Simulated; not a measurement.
# CdTe: single points about a listed cell

How do energy, forces, pressure and gap of CdTe change under further strains and shifts, swapped elements, distortions that keep the symmetry, other functionals? Each case is one self-consistent run.

Computed with an electronic-structure code (DFT PBE, scalar-relativistic, plane waves, PAW, unless a step's input says otherwise).

## 1. The starting structure

The structure is hexagonal, space group P6_3mc (No. 186). Conventional cell: a = 4.633 Å, b = 4.633 Å, c = 7.602 Å, α = 90.00°, β = 90.00°, γ = 120.00°. Cd (site symmetry 3m) is surrounded by 4 Te at 2.84 to 2.85 Å. Te (site symmetry 3m) has 4 Cd at 2.84 to 2.85 Å as nearest neighbours.

As a file:

```cif
data_structure
_symmetry_space_group_name_H-M 'P 1'
_symmetry_Int_Tables_number 1
_cell_length_a 4.6333
_cell_length_b 4.6333
_cell_length_c 7.6024
_cell_angle_alpha 90.000
_cell_angle_beta 90.000
_cell_angle_gamma 120.000
_cell_volume 141.34
loop_
_atom_site_label
_atom_site_type_symbol
_atom_site_fract_x
_atom_site_fract_y
_atom_site_fract_z
_atom_site_occupancy
Cd1 Cd 0.33333 0.66667 0.00036 1
Cd2 Cd 0.66667 0.33333 0.50036 1
Te1 Te 0.33333 0.66667 0.37464 1
Te2 Te 0.66667 0.33333 0.87464 1
```

The structure comes from the Materials Project (structure only).

## 2. A change within the space group

What differs from the listed cell: strain xx, yy, zz, yz, xz, xy = -2.6, -2.6, +0.4, +0.0, +0.0, +0.0 %; atoms moved by 0.15 Å root mean square, at most 0.15 Å.

Input file input.yaml:

```yaml
crystal:
  lattice:
    - [4.5135898636, 0.0, 0.0]
    - [-2.2567949318, 3.9088834841, 0.0]
    - [0.0, 0.0, 7.6341343222]
  atoms:
    - { symbol: Cd, position: [0.33333333, 0.66666667, 0.0200950879] }
    - { symbol: Cd, position: [0.66666667, 0.33333333, 0.5200950879] }
    - { symbol: Te, position: [0.33333333, 0.66666667, 0.3549049121] }
    - { symbol: Te, position: [0.66666667, 0.33333333, 0.8549049121] }
basis:
  ecutwfc: 420
kpoints:
  mp_grid: { grid: [9, 9, 6] }
hamiltonian:
  xc: pbe
scf:
  occupations: { method: gaussian, width: 0.05 }
output:
  forces: true
  stress: true
  eigenvalues: true
```

Started as:

```
dft run input.yaml --threads 1 --pin off --max-ram 1331MiB --backend cpu --events-out ev --progress --plain --runs-dir out
```

The program printed (excerpt; [...] marks lines left out):

```text
Warning: RAYON_NUM_THREADS=1 ignored (pool sized by the plan → 1); use --threads N
[...]
Pseudopotentials: kind: paw
Pseudopotential: Cd, paw, valence charge 20, recommended cutoff 420 eV (normal), Cd.paw
Pseudopotential: Te, paw, valence charge 16, recommended cutoff 420 eV (normal), Te.paw
Functional definition: PBE
[...]
Crystal: 4 atoms, lattice volume = 134.690 Å³
Basis set: ecut = 420 eV, 2635 PW (Γ), exchange–correlation on 64×64×108 points (8 copies of the dense FFT grid, shifted against one another)
Bands: 44, of which v1, the nominal top of the filled ones, is band 36 counted from 1 (35 counted from 0)
Symmetry: 12 space group operations
Space group: P63mc (ITA 186), of the structure as read, at distance tolerance 5.1e-5 Å
k-points: 48 of 486 (time reversal used)
[...]
SCF iter   1: F=—  HF=-30470.147202 eV  |F-HF|=—  |Δ(HF+E_count)|=         —  Δρ=1.36e-3  dr2=5.13e-3  ethr=1.77e-3  ⟨swp⟩=7.4  Hψ=8653  notcnv=0  defer=22
[...]
SCF iter   7: F=-30470.146870 eV  HF=-30470.146870 eV  |F-HF|=2.46e-8  |Δ(HF+E_count)|=   5.20e-7  Δρ=5.86e-6  dr2=5.03e-8  ethr=1.39e-10  ⟨swp⟩=9.7  Hψ=9262  notcnv=0
[...]
SCF converged after 7 iterations
Free energy (F): -30470.146870 eV
[...]
E sigma→0 (E₀):  -30470.146870 eV
Fermi energy:    8.105822 eV
[...]
--- Forces (eV/Å), atoms counted from 1 ---
  atom   1  Cd     0.00000000    -0.00000000    -1.92578429
  atom   2  Cd     0.00000000    -0.00000000    -1.92578429
  atom   3  Te     0.00000000     0.00000000     1.92581168
  atom   4  Te    -0.00000000    -0.00000000     1.92581168
[...]
--- Stress (GPa, compression-positive) ---
        1.085706      -0.000000      -0.000000
        0.000000       1.085706       0.000000
       -0.000000       0.000000      10.025618
  P = ⅓ Tr σ = 4.0657 GPa (40.657 kbar)
--- Band table (eV; the first three rows and the last of 48) ---
[...]
```

Run time: 26 s. Hardware: 1 thread of an Arm CPU, shared host; peak memory 0.47 GiB.

## 3. Functional and cell changed: r2SCAN

Against the listed cell: strain xx, yy, zz, yz, xz, xy = -1.2, -1.2, -1.2, +0.0, +0.0, +0.0 %.

Input file input.yaml:

```yaml
crystal:
  lattice:
    - [4.5782239404, 0.0, 0.0]
    - [-2.2891119702, 3.9648582366, 0.0]
    - [0.0, 0.0, 7.5121152857]
  atoms:
    - { symbol: Cd, position: [0.33333333, 0.66666667, 0.00036456] }
    - { symbol: Cd, position: [0.66666667, 0.33333333, 0.50036456] }
    - { symbol: Te, position: [0.33333333, 0.66666667, 0.37463544] }
    - { symbol: Te, position: [0.66666667, 0.33333333, 0.87463544] }
basis:
  ecutwfc: 500
kpoints:
  mp_grid: { grid: [9, 9, 6] }
hamiltonian:
  xc: r2scan
scf:
  occupations: { method: gaussian, width: 0.05 }
output:
  forces: true
  stress: true
  eigenvalues: true
```

Started as:

```
dft run input.yaml --threads 1 --pin off --max-ram 1331MiB --backend cpu --events-out ev --progress --plain --runs-dir out
```

The program printed (excerpt; [...] marks lines left out):

```text
Warning: RAYON_NUM_THREADS=1 ignored (pool sized by the plan → 1); use --threads N
[...]
[... 1 set-up line as earlier in the session ...]
Pseudopotential: Cd, paw, valence charge 20, recommended cutoff 500 eV (meta_gga), Cd.paw
Pseudopotential: Te, paw, valence charge 16, recommended cutoff 500 eV (meta_gga), Te.paw
Functional definition: r2SCAN
[...]
Crystal: 4 atoms, lattice volume = 136.360 Å³
Basis set: ecut = 500 eV, 3429 PW (Γ), exchange–correlation on 144×144×240 points (64 copies of the dense FFT grid, shifted against one another)
Bands: 44, of which v1, the nominal top of the filled ones, is band 36 counted from 1 (35 counted from 0)
[... 2 set-up lines as earlier in the session ...]
k-points: 48 of 486 (time reversal used)
[...]
SCF iter   1: F=—  HF=-30528.234123 eV  |F-HF|=—  |Δ(HF+E_count)|=         —  Δρ=4.52e-3  dr2=1.72e-2  dr2_τ=2.16e-2  ethr=1.77e-3  ⟨swp⟩=7.5  Hψ=8613  notcnv=0  defer=17
[...]
SCF iter   7: F=-30528.249066 eV  HF=-30528.249066 eV  |F-HF|=8.40e-9  |Δ(HF+E_count)|=   2.42e-7  Δρ=3.05e-6  dr2=1.42e-8  dr2_τ=3.74e-10  ethr=1.39e-10  ⟨swp⟩=9.6  Hψ=8890  notcnv=0
[...]
SCF converged after 7 iterations
Free energy (F): -30528.249066 eV
[...]
E sigma→0 (E₀):  -30528.249066 eV
Fermi energy:    7.866455 eV
[...]
--- Forces (eV/Å), atoms counted from 1 ---
  atom   1  Cd     0.00000000     0.00000000     0.00401935
  atom   2  Cd     0.00000000    -0.00000000     0.00401935
  atom   3  Te     0.00000000     0.00000000    -0.00402294
  atom   4  Te     0.00000000    -0.00000000    -0.00402294
[...]
--- Stress (GPa, compression-positive) ---
        1.487901       0.000000       0.000000
        0.000000       1.487901       0.000000
        0.000000      -0.000000       1.495150
  P = ⅓ Tr σ = 1.4903 GPa (14.903 kbar)
--- Band table (eV; the first three rows and the last of 48) ---
[...]
```

It took 46 s on 1 thread of an Arm CPU, shared host; peak memory 0.76 GiB.

## 4. A distortion that keeps the symmetry

Against the listed cell: strain xx, yy, zz, yz, xz, xy = -0.7, -0.7, +0.8, +0.0, +0.0, +0.0 %; atoms moved by 0.10 Å root mean square, at most 0.10 Å.

Input file input.yaml:

```yaml
crystal:
  lattice:
    - [4.6016682722, 0.0, 0.0]
    - [-2.3008341361, 3.9851616235, 0.0]
    - [0.0, 0.0, 7.6646200752]
  atoms:
    - { symbol: Cd, position: [0.33333333, 0.66666667, 0.0135182452] }
    - { symbol: Cd, position: [0.66666667, 0.33333333, 0.5135182452] }
    - { symbol: Te, position: [0.33333333, 0.66666667, 0.3614817548] }
    - { symbol: Te, position: [0.66666667, 0.33333333, 0.8614817548] }
basis:
  ecutwfc: 420
kpoints:
  mp_grid: { grid: [9, 9, 6] }
hamiltonian:
  xc: pbe
scf:
  occupations: { method: gaussian, width: 0.05 }
output:
  forces: true
  stress: true
  eigenvalues: true
  populations: true
```

Started as:

```
dft run input.yaml --threads 1 --pin off --max-ram 1331MiB --backend cpu --events-out ev --progress --plain --runs-dir out
```

The program printed (excerpt; [...] marks lines left out):

```text
Warning: RAYON_NUM_THREADS=1 ignored (pool sized by the plan → 1); use --threads N
[...]
[... 4 set-up lines as earlier in the session ...]
[...]
Crystal: 4 atoms, lattice volume = 140.557 Å³
Basis set: ecut = 420 eV, 2779 PW (Γ), exchange–correlation on 64×64×108 points (8 copies of the dense FFT grid, shifted against one another)
Bands: 44, of which v1, the nominal top of the filled ones, is band 36 counted from 1 (35 counted from 0)
[... 1 set-up line as earlier in the session ...]
Space group: P63mc (ITA 186), of the structure as read, at distance tolerance 5.2e-5 Å
k-points: 48 of 486 (time reversal used)
[...]
SCF iter   1: F=—  HF=-30470.481470 eV  |F-HF|=—  |Δ(HF+E_count)|=         —  Δρ=1.35e-3  dr2=6.01e-3  ethr=1.77e-3  ⟨swp⟩=7.2  Hψ=8470  notcnv=0  defer=24
[...]
SCF iter   7: F=-30470.480864 eV  HF=-30470.480864 eV  |F-HF|=3.31e-8  |Δ(HF+E_count)|=   6.87e-7  Δρ=5.91e-6  dr2=5.49e-8  ethr=1.39e-10  ⟨swp⟩=10.5  Hψ=9937  notcnv=0
[...]
SCF converged after 7 iterations
Free energy (F): -30470.480864 eV
[...]
E sigma→0 (E₀):  -30470.480864 eV
Fermi energy:    7.426214 eV
[...]
--- Forces (eV/Å), atoms counted from 1 ---
  atom   1  Cd     0.00000000    -0.00000000    -1.02464985
  atom   2  Cd    -0.00000000     0.00000000    -1.02464985
  atom   3  Te    -0.00000000    -0.00000000     1.02466644
  atom   4  Te     0.00000000     0.00000000     1.02466644
[...]
--- Stress (GPa, compression-positive) ---
        0.084651      -0.000000      -0.000000
        0.000000       0.084651       0.000000
        0.000000       0.000000       4.559765
  P = ⅓ Tr σ = 1.5764 GPa (15.764 kbar)
--- Band table (eV; the first three rows and the last of 48) ---
[...]
--- Löwdin populations: 4 sites ---
  site symbol       q [e]
     0     Cd     18.8640
     1     Cd     18.8640
     2     Te     16.9234
     3     Te     16.9234
  spilling = 0.005906 (of n_electrons = 72.000000)
```

Run time: 33 s. Hardware: 1 thread of an Arm CPU, shared host; peak memory 0.47 GiB.

Per atom:

| atom | Löwdin electrons |
| --- | --- |
| Cd1 | 18.86 |
| Cd2 | 18.86 |
| Te3 | 16.92 |
| Te4 | 16.92 |

The Löwdin counts miss 0.43 of the 72 electrons, which the atomic orbitals do not span, so they are no charges.

## 5. One element swapped, cell strained: Cd → Hg, first probe

Against the listed cell: Hg takes all sites of Cd, and lengths are scaled by 0.974 as a first guess of the size; strain xx, yy, zz, yz, xz, xy = +1.8, +1.8, +1.8, +0.0, +0.0, +0.0 %.

Input file input.yaml:

```yaml
crystal:
  lattice:
    - [4.5970531438, 0.0, 0.0]
    - [-2.2985265719, 3.981164805, 0.0]
    - [0.0, 0.0, 7.5430109231]
  atoms:
    - { symbol: Hg, position: [0.33333333, 0.66666667, 0.00036456] }
    - { symbol: Hg, position: [0.66666667, 0.33333333, 0.50036456] }
    - { symbol: Te, position: [0.33333333, 0.66666667, 0.37463544] }
    - { symbol: Te, position: [0.66666667, 0.33333333, 0.87463544] }
basis:
  ecutwfc: 420
kpoints:
  mp_grid: { grid: [6, 6, 4] }
hamiltonian:
  xc: pbe
scf:
  occupations: { method: gaussian, width: 0.1 }
output:
  forces: true
  stress: true
  eigenvalues: true
```

Started as:

```
dft run input.yaml --threads 1 --pin off --max-ram 1331MiB --backend cpu --events-out ev --progress --plain --runs-dir out
```

The program printed (excerpt; [...] marks lines left out):

```text
[...]
SCF converged after 7 iterations
Free energy (F): -41587.385433 eV
[...]
E sigma→0 (E₀):  -41587.384923 eV
Entropy (-TS):   -0.001019 eV (-0.255 meV/atom)
Fermi energy:    8.410202 eV
[...]
--- Forces (eV/Å), atoms counted from 1 ---
  atom   1  Hg    -0.00000000    -0.00000000     0.00592327
  atom   2  Hg     0.00000000     0.00000000     0.00592327
  atom   3  Te     0.00000000    -0.00000000    -0.00592932
  atom   4  Te     0.00000000     0.00000000    -0.00592932
[...]
--- Stress (GPa, compression-positive) ---
        2.622977      -0.000000       0.000000
        0.000000       2.622977      -0.000000
        0.000000       0.000000       2.662597
  P = ⅓ Tr σ = 2.6362 GPa (26.362 kbar)
--- Band table (eV; the first three rows and the last of 21) ---
[...]
```

Run time: 11 s. Hardware: 1 thread of an Arm CPU, shared host; peak memory 0.38 GiB.

## 6. One element swapped, cell strained: Cd → Hg

Changes to input.yaml since step 5:

```diff
@@ -13,3 +13,3 @@
 kpoints:
-  mp_grid: { grid: [6, 6, 4] }
+  mp_grid: { grid: [12, 12, 6] }
 hamiltonian:
```

Started as:

```
dft run input.yaml --threads 1 --pin off --max-ram 1331MiB --backend cpu --events-out ev --progress --plain --runs-dir out
```

The program printed (excerpt; [...] marks lines left out):

```text
Warning: RAYON_NUM_THREADS=1 ignored (pool sized by the plan → 1); use --threads N
[...]
[... 1 set-up line as earlier in the session ...]
Pseudopotential: Hg, paw, valence charge 20, recommended cutoff 420 eV (normal), Hg.paw
[... 2 set-up lines as earlier in the session ...]
[...]
Crystal: 4 atoms, lattice volume = 138.049 Å³
Basis set: ecut = 420 eV, 2743 PW (Γ), exchange–correlation on 64×64×108 points (8 copies of the dense FFT grid, shifted against one another)
Bands: 44, of which v1, the nominal top of the filled ones, is band 36 counted from 1 (35 counted from 0)
[... 2 set-up lines as earlier in the session ...]
k-points: 76 of 864 (time reversal used)
[...]
SCF iter   1: F=—  HF=-41587.394507 eV  |F-HF|=—  |Δ(HF+E_count)|=         —  Δρ=1.09e-3  dr2=3.06e-3  ethr=1.77e-3  ⟨swp⟩=7.8  Hψ=13920  notcnv=0  defer=9
[...]
SCF iter   7: F=-41587.395096 eV  HF=-41587.395096 eV  |F-HF|=3.22e-8  |Δ(HF+E_count)|=   4.52e-7  Δρ=3.68e-6  dr2=2.60e-8  ethr=1.39e-10  ⟨swp⟩=9.6  Hψ=14476  notcnv=0
[...]
SCF converged after 7 iterations
Free energy (F): -41587.395096 eV
[...]
E sigma→0 (E₀):  -41587.394951 eV
Entropy (-TS):   -0.000289 eV (-0.072 meV/atom)
Fermi energy:    8.447113 eV
[...]
--- Forces (eV/Å), atoms counted from 1 ---
  atom   1  Hg    -0.00000000    -0.00000000    -0.00482937
  atom   2  Hg     0.00000000     0.00000000    -0.00482937
  atom   3  Te     0.00000000    -0.00000000     0.00482235
  atom   4  Te     0.00000000     0.00000000     0.00482235
[...]
--- Stress (GPa, compression-positive) ---
        2.564833       0.000000       0.000000
        0.000000       2.564833       0.000000
        0.000000       0.000000       2.676124
  P = ⅓ Tr σ = 2.6019 GPa (26.019 kbar)
--- Band table (eV; the first three rows and the last of 76) ---
[...]
```

Run time: 41 s. Hardware: 1 thread of an Arm CPU, shared host; peak memory 0.56 GiB.

## 7. Results

| step | case | energy (meV/atom) | pressure (GPa) | largest force (eV/Å) | gap on the mesh (eV) |
| --- | --- | --- | --- | --- | --- |
| 2 | a change within the space group | +0.0 | 4.1 | 1.93 | 0.63 |
| 3 | functional and cell changed: r2SCAN | n/a | 1.5 | 0.00 | 1.33 |
| 4 | a distortion that keeps the symmetry | -83.5 | 1.6 | 1.02 | 0.58 |
| 6 | one element swapped, cell strained: Cd → Hg | n/a | 2.6 | 0.00 | 0.00 |

Energies are counted from step 2, with the smearing taken to zero. Other atoms or functionals have another zero of energy (n/a). A gap of 0.00 means none on the mesh at this level.

**Reading.** Among the distorted cells of the listed formula and level the largest force, 1.93 eV/Å, comes in step 2, shared by 4 atoms. Among the distorted cells of the listed formula and level the gap runs from 0.58 eV to 0.63 eV. Spin-orbit coupling is left out, which matters for the bands of Hg, Te.

The gaps are Kohn-Sham values of a semilocal functional, not quasiparticle or optical gaps. Such gaps usually fall short of the measured ones; spin-orbit coupling, left out here, narrows gaps with Hg, Te, so the two errors partly cancel.
